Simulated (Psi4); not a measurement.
# U-wB97X/def2-SVPD run of GaH2O2 (SMILES [OH][Ga][OH])

What is the vertical ionisation energy of GaH2O2 at U-wB97X/def2-SVPD? 

Program for the calculation: Psi4 1.11.

2 further runs of the same task are left out: 2 set aside as unsound or not needed.

## 1. The system as given

GaH2O2 has 5 atoms, charge 0, and is taken as a doublet. SMILES: `[OH][Ga][OH]`. Geometry: relaxed at PBE0-D4/def2-TZVP. This is one conformer, not always the lowest.

Bond lengths: O1–Ga2 1.804 Å, Ga2–O3 1.795 Å, O1–H4 0.960 Å, O3–H5 0.963 Å. Angles: O1–Ga2–O3 114.9°, Ga2–O1–H4 114.9°, Ga2–O3–H5 111.1°.

## 2. Energy and gradient at U-wB97X/def2-SVPD

gah2o2.in

```
memory 2200 MB

molecule m {
  0 2
  O     -0.370600     0.021600    -1.274400
  Ga    -0.311700    -0.753800     0.353600
  O      0.618200     0.154900     1.591100
  H     -0.867400    -0.464600    -1.936500
  H      0.981500     0.968200     1.224700
  symmetry c1
}

set basis def2-SVPD
set reference uks
set puream true
set e_convergence 1e-09
set d_convergence 1e-08
set scf_type pk
set dft_radial_points 99
set dft_spherical_points 590
set maxiter 100

energy_value, wavefunction = gradient('wb97x', return_wfn=True)
oeprop(wavefunction, 'WIBERG_LOWDIN_INDICES', 'LOWDIN_CHARGES', 'DIPOLE', title='WB97X')
print_variables()
```

Started as:

```
$ psi4 -i gah2o2.in -o gah2o2.out -n 1
```

gah2o2.out:

```text
[...]
  Running in c1 symmetry.
[...]
  Nuclear repulsion =  182.431292115847441
[...]
  Multiplicity = 2
[...]
  Nalpha       = 25
  Nbeta        = 24
[...]
    Number of basis functions: 100
[...]
   @UKS iter   1: -2074.57849312168946   -2.53456e+00   2.50450e-02 DIIS/ADIIS
[...]
   @UKS iter  15: -2076.18133903182115   -1.40972e-11   6.55474e-09 DIIS
[...]
   @S^2 Observed:                7.533235966E-01
[...]
    Orbital Energies [Eh]
    ---------------------
    Alpha Occupied:
       1A   -372.363825     2A    -45.948219     3A    -40.715975
       4A    -40.714039     5A    -40.712460     6A    -19.216580
       7A    -19.205354     8A     -5.618234     9A     -3.910488
      10A     -3.905242    11A     -3.901327    12A     -1.109542
      13A     -1.098669    14A     -0.966270    15A     -0.965545
      16A     -0.964278    17A     -0.958367    18A     -0.952969
      19A     -0.625976    20A     -0.589770    21A     -0.498099
      22A     -0.455849    23A     -0.448620    24A     -0.421953
      25A     -0.324667
    Alpha Virtual:
[...]
  @UKS Final Energy: -2076.18133903182115
   => Energetics <=
    Nuclear Repulsion Energy =            182.4312921158474410
    One-Electron Energy =               -3255.5481043351269363
    Two-Electron Energy =                1068.9432923461808969
    DFT Exchange-Correlation Energy =     -72.0078191587225120
    Empirical Dispersion Energy =           0.0000000000000000
    VV10 Nonlocal Energy =                  0.0000000000000000
    Total Energy =                      -2076.1813390318211532
[...]
  -Total Gradient:
     Atom            X                  Y                   Z
    ------   -----------------  -----------------  -----------------
       1        0.000514453013    -0.000382159703     0.002341766295
       2        0.001921703631     0.004582098649    -0.002449931059
       3       -0.001515262404    -0.001934760478    -0.001204201773
       4        0.000228224267    -0.000952322272     0.002474676249
       5       -0.001244789300    -0.001388626976    -0.001321780216
[...]
 Multipole Moments:
 ------------------------------------------------------------------------------------
     Multipole            Electronic (a.u.)      Nuclear  (a.u.)        Total (a.u.)
 ------------------------------------------------------------------------------------
 L = 1.  Multiply by 2.5417464519 to convert [e a0] to [Debye]
 Dipole X            :         -1.7601142            1.3598250           -0.4002893
 Dipole Y            :         -3.6201013            3.2045837           -0.4155176
 Dipole Z            :          1.1925202           -1.6796047           -0.4870845
 Magnitude           :                                                    0.7550747
[...]
```

Wall time 48 s (1 thread of Intel Xeon Platinum 8259CL at 2.50GHz (Skylake/Cascade Lake), shared host); peak memory 1.2 GiB.

## 3. The singlet cation

input.json

```json
{
 "schema_name": "qcschema_input",
 "schema_version": 1,
 "molecule": {
  "schema_name": "qcschema_molecule",
  "schema_version": 2,
  "symbols": ["O", "Ga", "O", "H", "H"],
  "geometry": [-0.7003325, 0.04081808, -2.40826697, -0.58902763, -1.42447555, 0.66820716, 1.16822869, 0.29271858, 3.00674324, -1.63914844, -0.87796676, -3.65945464, 1.85476619, 1.82963283, 2.31434758],
  "molecular_charge": 1,
  "molecular_multiplicity": 1,
  "fix_symmetry": "c1",
  "fix_com": true,
  "fix_orientation": true
 },
 "driver": "gradient",
 "model": {
  "method": "wb97x",
  "basis": "def2-SVPD"
 },
 "keywords": {
  "puream": true,
  "e_convergence": 1e-09,
  "d_convergence": 1e-08,
  "scf_type": "pk",
  "dft_radial_points": 99,
  "dft_spherical_points": 590
 }
}
```

Started as:

```
$ psi4 --qcschema input.json -n 1 --memory 2200MB
```

stdout:

```text
[...]
  Running in c1 symmetry.
[...]
  Nuclear repulsion =  182.431292315846804
[...]
  Multiplicity = 1
[...]
  Nalpha       = 24
  Nbeta        = 24
[...]
    Number of basis functions: 100
[...]
   @RKS iter   1: -2074.41458995655694   -2.37065e+00   2.44002e-02 ADIIS/DIIS
[...]
   @RKS iter  14: -2075.84614811676556   -2.72848e-12   1.88644e-09 DIIS
[...]
    Orbital Energies [Eh]
    ---------------------
    Doubly Occupied:
       1A   -372.685801     2A    -46.267139     3A    -41.035105
       4A    -41.034412     5A    -41.030663     6A    -19.481879
       7A    -19.450912     8A     -5.936881     9A     -4.227574
      10A     -4.226970    11A     -4.217229    12A     -1.362714
      13A     -1.345260    14A     -1.284679    15A     -1.284114
      16A     -1.277704    17A     -1.264445    18A     -1.255543
      19A     -0.868701    20A     -0.825703    21A     -0.730901
      22A     -0.690119    23A     -0.681445    24A     -0.655585
[...]
  @RKS Final Energy: -2075.84614811676556
   => Energetics <=
    Nuclear Repulsion Energy =            182.4312923158468038
    One-Electron Energy =               -3241.4472132264540960
    Two-Electron Energy =                1055.0326695894950717
    DFT Exchange-Correlation Energy =     -71.8628967956535263
    Empirical Dispersion Energy =           0.0000000000000000
    VV10 Nonlocal Energy =                  0.0000000000000000
    Total Energy =                      -2075.8461481167655620
[...]
 Multipole Moments:
 ------------------------------------------------------------------------------------
     Multipole            Electronic (a.u.)      Nuclear  (a.u.)        Total (a.u.)
 ------------------------------------------------------------------------------------
 L = 1.  Multiply by 2.5417464519 to convert [e a0] to [Debye]
 Dipole X            :         13.1884618          -14.3010693           -1.1126075
 Dipole Y            :         38.5659352          -40.5387827           -1.9728475
 Dipole Z            :        -24.1175981           24.1571251            0.0395269
 Magnitude           :                                                    2.2653002
[...]
  -Total Gradient:
     Atom            X                  Y                   Z
    ------   -----------------  -----------------  -----------------
       1        0.009187008118     0.032782811916    -0.032046574424
       2       -0.033127752045    -0.062093787079     0.011180539773
       3        0.021472308159     0.037817367280    -0.002696210132
       4        0.004264595091    -0.001282955735     0.015821820892
       5       -0.001733837995    -0.006999874103     0.007521579883
[...]
```

The result, in JSON:

```text
{
 "driver": "gradient",
 "model": {
  "method": "wb97x",
  "basis": "def2-SVPD"
 },
 "success": true,
 "return_result": [0.009187008117784529, 0.032782811916490046, -0.03204657442404406, -0.03312775204518355, -0.06209378707938988, 0.011180539773457336, 0.02147230815870014, 0.03781736728048679, -0.0026962101316514164, 0.004264595091260287, -0.0012829557352541932, 0.015821820892407717, -0.0017338379953204808, -0.006999874103400694, 0.007521579883017174],
 "properties": {
  "calcinfo_nbasis": 100,
  "calcinfo_nmo": 100,
  "calcinfo_nalpha": 24,
  "calcinfo_nbeta": 24,
  "calcinfo_natom": 5,
  "nuclear_repulsion_energy": 182.4312923158468,
  "return_energy": -2075.8461481167656,
  "return_gradient": [0.009187008117784529, 0.032782811916490046, -0.03204657442404406, -0.03312775204518355, -0.06209378707938988, 0.011180539773457336, 0.02147230815870014, 0.03781736728048679, -0.0026962101316514164, 0.004264595091260287, -0.0012829557352541932, 0.015821820892407717, -0.0017338379953204808, -0.006999874103400694, 0.007521579883017174],
  "scf_one_electron_energy": -3241.447213226454,
  "scf_two_electron_energy": 1055.032669589495,
  "scf_xc_energy": -71.86289679565353,
  "scf_dipole_moment": [-1.1126074877045173, -1.97284749199072, 0.03952691660508734],
  "scf_total_energy": -2075.8461481167656,
  "scf_total_gradient": [0.009187008117784529, 0.032782811916490046, -0.03204657442404406, -0.03312775204518355, -0.06209378707938988, 0.011180539773457336, 0.02147230815870014, 0.03781736728048679, -0.0026962101316514164, 0.004264595091260287, -0.0012829557352541932, 0.015821820892407717, -0.0017338379953204808, -0.006999874103400694, 0.007521579883017174],
  "scf_iterations": 14
 }
}
```

Wall time 35 s (1 thread of Intel Xeon Platinum 8259CL at 2.50GHz (Skylake/Cascade Lake), shared host); peak memory 1.2 GiB.

## 4. What came out

At U-wB97X/def2-SVPD:

```
                                          quantity           value
                      doublet GaH2O2: total energy  -2076.18134 Eh
                     doublet GaH2O2: dipole moment          1.92 D
doublet GaH2O2: HOMO energy (highest over α and β)        -8.83 eV
 doublet GaH2O2: LUMO energy (lowest over α and β)        -2.02 eV
                              doublet GaH2O2: ⟨S²⟩           0.753
          doublet GaH2O2: largest force on an atom      0.285 eV/Å
                      singlet cation: total energy  -2075.84615 Eh
                       singlet cation: HOMO energy       -17.84 eV
                       singlet cation: LUMO energy        -9.42 eV
                     singlet cation: HOMO–LUMO gap         8.42 eV
          singlet cation: largest force on an atom      3.664 eV/Å
vertical ionisation energy (to the singlet cation)        9.121 eV
```

Removing an electron at fixed nuclei costs 9.12 eV (210 kcal/mol). The largest force (doublet GaH2O2) is 0.28 eV/Å: the shape isn't a stationary point for this species at this level. Only the singlet of the ionised species was computed; a triplet could lie lower.
